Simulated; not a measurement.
# AlZnC4N4: one candidate of a structure search, part 3 of 3

Aim: relax a trial structure of AlZnC4N4 and see where it ends.

DFT PBE, scalar-relativistic, plane waves, PAW.

### Step 5. Spin check on a coarse mesh

input.yaml

```yaml
crystal:
  lattice:
    - [5.8891581965, 0.0, 0.0]
    - [0.0, 5.8891581965, 0.0]
    - [0.0, 0.0, 5.8891581965]
  atoms:
    - { symbol: Al, position: [0.0, 0.0, 0.0] }
    - { symbol: Zn, position: [0.5, 0.5, 0.5] }
    - { symbol: C, position: [0.1927943274, 0.1927943274, 0.1927943274], spin: 1.0 }
    - { symbol: C, position: [0.1927943274, 0.8072056726, 0.8072056726], spin: 1.0 }
    - { symbol: C, position: [0.8072056726, 0.1927943274, 0.8072056726], spin: 1.0 }
    - { symbol: C, position: [0.8072056726, 0.8072056726, 0.1927943274], spin: 1.0 }
    - { symbol: "N", position: [0.3076372585, 0.3076372585, 0.3076372585], spin: 1.0 }
    - { symbol: "N", position: [0.3076372585, 0.6923627415, 0.6923627415], spin: 1.0 }
    - { symbol: "N", position: [0.6923627415, 0.3076372585, 0.6923627415], spin: 1.0 }
    - { symbol: "N", position: [0.6923627415, 0.6923627415, 0.3076372585], spin: 1.0 }
basis:
  ecutwfc: 420
kpoints:
  mp_grid: { grid: [4, 4, 4] }
hamiltonian:
  xc: pbe
scf:
  occupations: { method: gaussian, width: 0.1 }
  lower_state_search: "off"
output:
  forces: true
  stress: true
  eigenvalues: true
  populations: true
magnetization:
  spin_polarized: true
```

On the command line:

```
$ dft run input.yaml --threads 1 --pin off --max-ram 2560MiB --backend cpu --events-out ev --progress --plain --runs-dir out
```

Log, shortened:

```text
[...]
SCF converged after 17 iterations
Magnetization: 0.9026 μB (25.9513 up, 25.0487 down)
Absolute magnetization: 0.9168 μB (∫|ρ↑−ρ↓|, with the PAW one-centre terms)
Spin contamination: 0.0005 ħ² per cell (⟨S²⟩ above its minimum at these occupations)
[...]
Free energy (F): -6393.281766 eV
[...]
E sigma→0 (E₀):  -6393.264894 eV
Entropy (-TS):   -0.033746 eV (-3.375 meV/atom)
Fermi energy:    3.138795 eV
[...]
--- Löwdin populations: 10 sites ---
  site symbol       q [e]    m [muB]
     0     Al      2.2491     0.1551
     1     Zn     10.4809     0.0038
     2      C      4.0814     0.1010
     3      C      4.0814     0.1010
     4      C      4.0814     0.1010
     5      C      4.0814     0.1010
     6      N      5.3453     0.0692
     7      N      5.3453     0.0692
     8      N      5.3453     0.0692
     9      N      5.3453     0.0692
  spilling = 0.011039 (of n_electrons = 51.000000)
```

It took 22 s on 1 thread of Arm Neoverse V2, shared host; peak memory 0.44 GiB.

By site:

```csv
atom,moment in the atom's sphere (μB),Löwdin electrons
Al1,0.02,2.25
Zn2,0.01,10.48
C3,0.02,4.08
C4,0.02,4.08
C5,0.02,4.08
C6,0.02,4.08
N7,0.02,5.35
N8,0.02,5.35
N9,0.02,5.35
N10,0.02,5.35
```

The Löwdin counts miss 0.56 of the 51 electrons, which the atomic orbitals do not span, so they are no charges.

The same cell is solved with trial moments on C and N. The largest site moment that stays is 0.02 μB and the cell's total 0.90 μB. The workflow keeps spin only above 0.25 μB on a site, so the next run goes without spin, although a moment survived, so a magnetic state may lie a little lower.

### Step 6. Final relaxation

The end of the coarse run is made exact in the group found at a tolerance of 0.06 Å and reduced to its primitive cell.

input.yaml

```yaml
crystal:
  lattice:
    - [5.8891581965, 0.0, 0.0]
    - [0.0, 5.8891581965, 0.0]
    - [0.0, 0.0, 5.8891581965]
  atoms:
    - { symbol: Al, position: [0.0, 0.0, 0.0] }
    - { symbol: Zn, position: [0.5, 0.5, 0.5] }
    - { symbol: C, position: [0.1927943274, 0.1927943274, 0.1927943274] }
    - { symbol: C, position: [0.1927943274, 0.8072056726, 0.8072056726] }
    - { symbol: C, position: [0.8072056726, 0.1927943274, 0.8072056726] }
    - { symbol: C, position: [0.8072056726, 0.8072056726, 0.1927943274] }
    - { symbol: "N", position: [0.3076372585, 0.3076372585, 0.3076372585] }
    - { symbol: "N", position: [0.3076372585, 0.6923627415, 0.6923627415] }
    - { symbol: "N", position: [0.6923627415, 0.3076372585, 0.6923627415] }
    - { symbol: "N", position: [0.6923627415, 0.6923627415, 0.3076372585] }
basis:
  ecutwfc: 420
kpoints:
  mp_grid: { grid: [6, 6, 6] }
hamiltonian:
  xc: pbe
scf:
  occupations: { method: gaussian, width: 0.1 }
output:
  forces: true
  stress: true
  eigenvalues: true
relax:
  adjacent_minimum: "off"
  f_tol: 0.01
  max_steps: 80
  cell: { stress_tol: 0.05 }
```

On the command line:

```
$ dft run input.yaml --threads 1 --pin off --max-ram 2560MiB --backend cpu --events-out ev --progress --plain --runs-dir out
```

Log:

```text
Warning: RAYON_NUM_THREADS=1 ignored (pool sized by the plan → 1); use --threads N
[... 11 set-up lines as earlier in the session ...]
Crystal: 10 atoms, lattice volume = 204.249 Å³
Basis set: ecut = 420 eV, 3911 PW (Γ), exchange–correlation on 80×80×80 points (8 copies of the dense FFT grid, shifted against one another)
Bands: 36, of which v1, the nominal top of the filled ones, is band 26 counted from 1 (25 counted from 0)
[... 1 set-up line as earlier in the session ...]
Space group: P-43m (ITA 215), of the structure as read, at distance tolerance 5.9e-5 Å
k-points: 20 of 216 (time reversal used)
[... 12 set-up lines as earlier in the session ...]
SCF iter   1: F=—  HF=-6393.270986 eV  |F-HF|=—  |Δ(HF+E_count)|=         —  Δρ=3.43e-3  dr2=5.65e-2  ethr=1.77e-3  ⟨swp⟩=6.3  Hψ=3544  notcnv=0
preconditioner: auto → LDOS  [metal: Δε(μ)=0.050 eV  Ē_g=11.635 eV  σ=0.100 eV  W_gap=0.27  n_scr=32 (ndim 8)  ℏωp=18.6 eV  f_vac=0.263  D(μ)=9.49/eV (n_scr^D=80)  β→1.0]
SCF iter   2: F=—  HF=-6393.278777 eV  |F-HF|=—  |Δ(HF+E_count)|=   7.79e-3  Δρ=2.41e-3  dr2=2.59e-2  ethr=1.11e-4  ⟨swp⟩=3.0  Hψ=1499  notcnv=0  defer=20
SCF iter   3: F=—  HF=-6393.278900 eV  |F-HF|=—  |Δ(HF+E_count)|=   1.23e-4  Δρ=2.36e-3  dr2=1.78e-2  ethr=5.08e-5  ⟨swp⟩=2.0  Hψ=1053  notcnv=0  defer=20
SCF iter   4: F=—  HF=-6393.275647 eV  |F-HF|=—  |Δ(HF+E_count)|=   3.25e-3  Δρ=1.23e-3  dr2=6.11e-3  ethr=3.48e-5  ⟨swp⟩=2.0  Hψ=1055  notcnv=0  defer=20
SCF iter   5: F=—  HF=-6393.274525 eV  |F-HF|=—  |Δ(HF+E_count)|=   1.12e-3  Δρ=5.17e-4  dr2=8.48e-4  ethr=1.20e-5  ⟨swp⟩=2.1  Hψ=1192  notcnv=0  defer=11
SCF iter   6: F=—  HF=-6393.274850 eV  |F-HF|=—  |Δ(HF+E_count)|=   3.25e-4  Δρ=2.01e-4  dr2=1.04e-4  ethr=1.66e-6  ⟨swp⟩=2.1  Hψ=1064  notcnv=0  defer=11
SCF iter   7: F=—  HF=-6393.274882 eV  |F-HF|=—  |Δ(HF+E_count)|=   3.12e-5  Δρ=6.44e-5  dr2=9.89e-6  ethr=2.04e-7  ⟨swp⟩=2.1  Hψ=1158  notcnv=0  defer=11
SCF iter   8: F=—  HF=-6393.275047 eV  |F-HF|=—  |Δ(HF+E_count)|=   1.65e-4  Δρ=2.75e-5  dr2=1.98e-6  ethr=1.94e-8  ⟨swp⟩=2.1  Hψ=1123  notcnv=0  defer=11
SCF iter   9: F=—  HF=-6393.275047 eV  |F-HF|=—  |Δ(HF+E_count)|=   1.00e-7  Δρ=8.87e-6  dr2=1.65e-7  ethr=3.89e-9  ⟨swp⟩=2.6  Hψ=1193  notcnv=0  defer=11
SCF iter  10: F=-6393.275047 eV  HF=-6393.275047 eV  |F-HF|=2.99e-9  |Δ(HF+E_count)|=   9.47e-9  Δρ=2.36e-6  dr2=1.09e-8  ethr=1.96e-10  ⟨swp⟩=10.8  Hψ=3308  notcnv=0
SCF 1 converged in 10 iterations: F = -6393.275047 eV  dr2 = 1.09e-8
relax step   1: F+E_penalty+E_count = -6393.27504689 eV  Δ(F+E_penalty+E_count) = +0.000e0 eV  max|allowed force component| = 4.049e-3 eV/Å  Δτ_max = 0.0000 Å  P = +0.125 GPa  Ω = 204.249 Å³  (10 SCF iters, dr2 threshold 1.00e-7 eV, accepted)
Crystal: 10 atoms, lattice volume = 204.498 Å³
[... 2 set-up lines as earlier in the session ...]
iter 1 solved again at ethr=1.38e-7 eV; its pass at ethr=3.10e-3 eV (dr2=7.04e-5 eV) is discarded
SCF iter   1: F=—  HF=-6393.274575 eV  |F-HF|=—  |Δ(HF+E_count)|=         —  Δρ=1.46e-4  dr2=5.74e-5  ethr=1.38e-7  ⟨swp⟩=2.1  Hψ=2884  notcnv=0
preconditioner: auto → LDOS  [metal: Δε(μ)=0.050 eV  Ē_g=11.677 eV  σ=0.100 eV  W_gap=0.28  n_scr=32 (ndim 8)  ℏωp=18.5 eV  f_vac=0.268  D(μ)=9.48/eV (n_scr^D=80)  β→1.0]
SCF iter   2: F=—  HF=-6393.274714 eV  |F-HF|=—  |Δ(HF+E_count)|=   1.38e-4  Δρ=6.32e-5  dr2=6.06e-6  ethr=1.13e-7  ⟨swp⟩=2.0  Hψ=1238  notcnv=0
SCF iter   3: F=—  HF=-6393.274713 eV  |F-HF|=—  |Δ(HF+E_count)|=   4.73e-7  Δρ=3.47e-5  dr2=2.65e-6  ethr=1.19e-8  ⟨swp⟩=2.0  Hψ=1180  notcnv=0
SCF iter   4: F=—  HF=-6393.274713 eV  |F-HF|=—  |Δ(HF+E_count)|=   3.31e-7  Δρ=2.59e-5  dr2=1.50e-6  ethr=5.20e-9  ⟨swp⟩=2.0  Hψ=1126  notcnv=0
SCF iter   5: F=—  HF=-6393.274712 eV  |F-HF|=—  |Δ(HF+E_count)|=   2.63e-7  Δρ=1.19e-5  dr2=4.34e-7  ethr=2.95e-9  ⟨swp⟩=3.0  Hψ=1168  notcnv=0
SCF iter   6: F=—  HF=-6393.274712 eV  |F-HF|=—  |Δ(HF+E_count)|=   5.23e-8  Δρ=4.40e-6  dr2=8.64e-8  ethr=8.50e-10  ⟨swp⟩=2.5  Hψ=1126  notcnv=0
SCF iter   7: F=-6393.274712 eV  HF=-6393.274712 eV  |F-HF|=3.77e-9  |Δ(HF+E_count)|=   1.02e-8  Δρ=1.11e-6  dr2=7.28e-9  ethr=7.71e-11  ⟨swp⟩=4.3  Hψ=2398  notcnv=0
SCF 2 converged in 7 iterations: F = -6393.274712 eV  dr2 = 7.28e-9
relax step   2: F+E_penalty+E_count = -6393.27471243 eV  Δ(F+E_penalty+E_count) = +3.345e-4 eV  max|allowed force component| = 5.933e-3 eV/Å  Δτ_max = 0.0003 Å  P = +0.046 GPa  Ω = 204.498 Å³  energy of the carried Pulay correction = -4.773e-4 eV  (7 SCF iters, dr2 threshold 3.93e-8 eV, accepted)
[... 1 set-up line as earlier in the session ...]
iter 1 solved again at ethr=1.55e-7 eV; its pass at ethr=3.10e-3 eV (dr2=7.90e-5 eV) is discarded
SCF iter   1: F=—  HF=-6393.274967 eV  |F-HF|=—  |Δ(HF+E_count)|=         —  Δρ=4.94e-6  dr2=1.88e-8  ethr=1.55e-7  ⟨swp⟩=3.1  Hψ=5510  notcnv=0
eigensolver tolerance schedule: the retry pair's looser diagonalisation over-reported the residual by 4193.51 of it (diagonalisation noise at 0.27 of the residual, at the tolerance the schedule requests for it); recorded, not acted on — ethr = c·dr2/N_el stays at c = 1.0e-1
preconditioner: auto → LDOS  [metal: Δε(μ)=0.050 eV  Ē_g=11.678 eV  σ=0.100 eV  W_gap=0.28  n_scr=32 (ndim 8)  ℏωp=18.5 eV  f_vac=0.268  D(μ)=9.49/eV (n_scr^D=80)  β→1.0]
SCF iter   2: F=—  HF=-6393.275126 eV  |F-HF|=—  |Δ(HF+E_count)|=   1.59e-4  Δρ=2.17e-6  dr2=8.79e-9  ethr=3.69e-11  ⟨swp⟩=2.9  Hψ=1697  notcnv=0
SCF iter   3: F=—  HF=-6393.275126 eV  |F-HF|=—  |Δ(HF+E_count)|=  4.72e-10  Δρ=9.36e-7  dr2=3.20e-9  ethr=1.72e-11  ⟨swp⟩=2.0  Hψ=1119  notcnv=0
SCF iter   4: F=—  HF=-6393.275126 eV  |F-HF|=—  |Δ(HF+E_count)|=  6.37e-12  Δρ=9.73e-7  dr2=2.64e-9  ethr=6.28e-12  ⟨swp⟩=2.0  Hψ=1109  notcnv=0
SCF iter   5: F=—  HF=-6393.275126 eV  |F-HF|=—  |Δ(HF+E_count)|=  4.55e-10  Δρ=5.57e-7  dr2=1.24e-9  ethr=5.17e-12  ⟨swp⟩=2.8  Hψ=1095  notcnv=0
SCF iter   6: F=—  HF=-6393.275126 eV  |F-HF|=—  |Δ(HF+E_count)|=  8.19e-11  Δρ=2.46e-7  dr2=2.81e-10  ethr=2.42e-12  ⟨swp⟩=1.4  Hψ=735  notcnv=0
SCF iter   7: F=-6393.275126 eV  HF=-6393.275126 eV  |F-HF|=6.37e-12  |Δ(HF+E_count)|=  2.00e-11  Δρ=6.49e-8  dr2=1.50e-11  ethr=1.00e-12  ⟨swp⟩=4.2  Hψ=3122  notcnv=0
SCF 3 converged in 7 iterations: F = -6393.275126 eV  dr2 = 1.50e-11
relax step   3: F+E_penalty+E_count = -6393.27512554 eV  Δ(F+E_penalty+E_count) = -4.131e-4 eV  max|allowed force component| = 5.932e-3 eV/Å  Δτ_max = 0.0000 Å  P = +0.050 GPa  Ω = 204.498 Å³  stress off target by 4.96e-2 GPa  SCF on the basis re-selected at this cell (its energy is not comparable with the rows above)  (7 SCF iters)
basis re-selected at this cell: Δ(F+E_penalty+E_count) = -4.131e-4 eV, ΔP = +0.003 GPa vs the last step (what re-selecting the basis moved, of the pressure what is left beyond the Pulay correction that the steps carried, after the strain that the cell walked since its last selection, with what the two solves' SCF thresholds leave and, on support functions, any second-order correction that the steps lacked; it is no measure of the basis error at this ecutwfc). This SCF's stress stands 4.96e-2 GPa from its target on what of the cell is left free (relax.cell.stress_tol is 5.00e-2 GPa) and its largest allowed force component is 5.93e-3 eV/Å (relax.f_tol is 1.00e-2 eV/Å): within both
SCF converged after 7 iterations
Free energy (F): -6393.275126 eV
Harris-Foulkes:  -6393.275126 eV  (|F-HF|=6.37e-12)
Internal energy: -6393.227690 eV  (E = F + TS)
E sigma→0 (E₀):  -6393.251408 eV
Entropy (-TS):   -0.047436 eV (-4.744 meV/atom)
Fermi energy:    3.165651 eV
--- Per-component energies (eV) ---
  E_band       = -335.543725
  E_kinetic    = 1010.883213
  E_local      = -5085.828738  (includes V_loc(G=0)·N_el)
  E_nonlocal   = 928.515563
  E_hartree    = 1960.931471
  E_xc         = -594.545286
  E_vxc        = -603.434718  (∫ρ·V_xc dr)
  E_paw        = -3204.047907  (= ΣΔE_a)
  E_vpaw       = -507.541928  (= ΣTr[D̂ρ^β])
  E_aug_tail   = 0.000076  (compensation charges beyond the density's cutoff)
  E_ewald      = -1409.136082
  E_smearing   = -0.047436  (= −TS)
  E_closure    = 0.000000  (closes the sum)
  Σ components = -6393.275126   (vs F -6393.275126, Δ=0.00e0)
--- Forces (eV/Å), atoms counted from 1 ---
  atom   1  Al    -0.00000000    -0.00000000    -0.00000000
  atom   2  Zn     0.00000000     0.00000000    -0.00000000
  atom   3  C      0.00519743     0.00519743     0.00519743
  atom   4  C      0.00519743    -0.00519743    -0.00519743
  atom   5  C     -0.00519743     0.00519743    -0.00519743
  atom   6  C     -0.00519743    -0.00519743     0.00519743
  atom   7  N     -0.00593196    -0.00593196    -0.00593196
  atom   8  N     -0.00593196     0.00593196     0.00593196
  atom   9  N      0.00593196    -0.00593196     0.00593196
  atom  10  N      0.00593196     0.00593196    -0.00593196
  max |Σ_I F_I| component: 3.56e-17 eV/Å
--- Stress (GPa, compression-positive) ---
        0.049626      -0.000000       0.000000
       -0.000000       0.049626      -0.000000
        0.000000       0.000000       0.049626
  P = ⅓ Tr σ = 0.0496 GPa (0.496 kbar)
--- Band table (eV; the first three rows and the last of 20) ---
  k-point 0: bands = ["-17.3035", "-17.1566", "-17.1566", "-17.1566", "-8.6691", "-7.4018", "-7.4018", "-7.4018", "-6.7904", "-5.6699", "-5.6699", "-5.2056", "-5.2056", "-5.2056", "-3.5591", "-3.5591", "-3.5591", "-3.4977", "-3.4977", "-3.1270", "-3.1270", "-3.1270", "-2.9532", "-2.9532", "-2.9532", "3.0421", "3.0421", "3.0421", "3.8170", "3.8170", "5.1901", "5.7302", "5.7302", "5.7302", "7.2542", "8.8289"]
  k-point 1: bands = ["-17.2956", "-17.1650", "-17.1566", "-17.1566", "-8.6186", "-7.5534", "-7.4024", "-7.4024", "-6.7166", "-5.6667", "-5.6666", "-5.1938", "-5.1938", "-5.1185", "-3.8056", "-3.6555", "-3.6555", "-3.4896", "-3.3125", "-3.1444", "-3.1355", "-3.1355", "-2.9655", "-2.8520", "-2.8520", "3.0891", "3.0891", "3.0970", "3.7953", "3.8737", "5.3484", "5.5902", "5.5902", "5.6491", "7.2924", "8.4144"]
  k-point 2: bands = ["-17.2753", "-17.1857", "-17.1564", "-17.1564", "-8.4792", "-7.8375", "-7.4032", "-7.4032", "-6.6258", "-5.6601", "-5.6597", "-5.1689", "-5.1689", "-4.9018", "-4.1010", "-3.8021", "-3.8021", "-3.4708", "-3.1821", "-3.1815", "-3.1476", "-3.1476", "-2.9909", "-2.7014", "-2.7014", "3.1962", "3.1962", "3.2377", "3.7223", "4.0027", "5.3162", "5.3162", "5.4745", "5.7980", "7.1609", "7.8279"]
  k-point 19: bands = ["-17.2501", "-17.1731", "-17.1731", "-17.1731", "-8.7195", "-7.4010", "-7.4010", "-7.4010", "-6.6778", "-5.6302", "-5.6302", "-5.3293", "-5.3293", "-5.3293", "-3.7327", "-3.7327", "-3.7327", "-3.1796", "-3.1796", "-3.1796", "-3.0437", "-3.0437", "-2.9947", "-2.9947", "-2.9947", "3.4915", "3.4915", "3.4915", "3.9025", "3.9025", "5.6323", "5.6323", "5.6323", "6.5272", "7.3913", "7.3913"]
--- Relaxed structure (2 steps of the walk, 2 accepted, 1 SCFs on fresh bases) ---
  F+E_penalty+E_count = -6393.27512554 eV   max|allowed force component| = 5.932e-3 eV/Å   (the final SCF, on the basis selected at the relaxed cell)
  cell:  # Å, volume = 204.4976 Å³
    - [5.891547434346055, -4.012354050806741e-35, 4.49383653690355e-34]
    - [-1.364200377274292e-34, 5.891547434346055, 1.0271626370065257e-33]
    - [4.49383653690355e-34, 1.0271626370065257e-33, 5.891547434346055]
  atoms:
    - { symbol: Al, position: [-3.451900943359822e-22, 1.8111358157653425e-71, 4.6025345911485825e-22] }
    - { symbol: Zn, position: [0.5, 0.5, 0.5] }
    - { symbol: C, position: [0.1928209165692537, 0.1928209165692537, 0.1928209165692537] }
    - { symbol: C, position: [0.1928209165692537, 0.8071790834307463, 0.8071790834307463] }
    - { symbol: C, position: [0.8071790834307463, 0.1928209165692537, 0.8071790834307463] }
    - { symbol: C, position: [0.8071790834307463, 0.8071790834307463, 0.1928209165692537] }
    - { symbol: N, position: [0.30763299847670533, 0.30763299847670533, 0.30763299847670533] }
    - { symbol: N, position: [0.30763299847670533, 0.6923670015232948, 0.6923670015232948] }
    - { symbol: N, position: [0.6923670015232948, 0.30763299847670533, 0.6923670015232948] }
    - { symbol: N, position: [0.6923670015232948, 0.6923670015232948, 0.30763299847670533] }
```

Wall time 40 s (1 thread of Arm Neoverse V2, shared host); peak memory 0.45 GiB.

Step by step:

```csv
step,energy from step 1 (eV/cell),largest force component (eV/Å),pressure (GPa),volume (Å³)
1,0.0000,0.0040,0.13,204.25
2,0.0003,0.0059,0.05,204.50
3,-0.0001,0.0059,0.05,204.50
```

Step 1 is the start. Step 3 repeats the geometry before it on a plane-wave basis chosen anew for that cell, so its energy need not be comparable with the rows above.

|  | before | after | change |
| --- | --- | --- | --- |
| a (Å) | 5.889 | 5.892 | 0.0 % |
| b (Å) | 5.889 | 5.892 | 0.0 % |
| c (Å) | 5.889 | 5.892 | 0.0 % |
| volume (Å³/atom) | 20.42 | 20.45 | +0.1 % |
| shortest distance (Å) | 1.171 | 1.172 | 0.0 % |
| space group (0.01 Å) | P-43m | P-43m | same |

Forces and stress were held to the start's 24 operations: a distortion of lower symmetry was not tested.

### Step 7. What came out

What follows sums up all 3 parts. Changes of volume or cell count from the first structure of part 1.

```
                                                              quantity                                                                      value
                                symmetry at the end (tolerance 0.05 Å)                                                space group P-43m (No. 215)
                                                     conventional cell  a = 5.892 Å, b = 5.892 Å, c = 5.892 Å, α = 90.00°, β = 90.00°, γ = 90.00°
                                                                volume                                                              20.45 Å³/atom
energy over the elements (uncorrected; H, N, O, F and Cl as molecules)                                                              +0.31 eV/atom
                                                       gap on the mesh                                                               none (metal)
```

In words: The space group P-43m (No. 215) is kept, and the volume per atom grows by 3.0 % from the first guess. With a positive formation energy it can't be a ground state. No finished test with a distortion of lower symmetry is shown, so the end may be a saddle point. Some metallic runs here have no spin polarisation while others do, so their energies compare only roughly. Other magnetic orders were not searched.
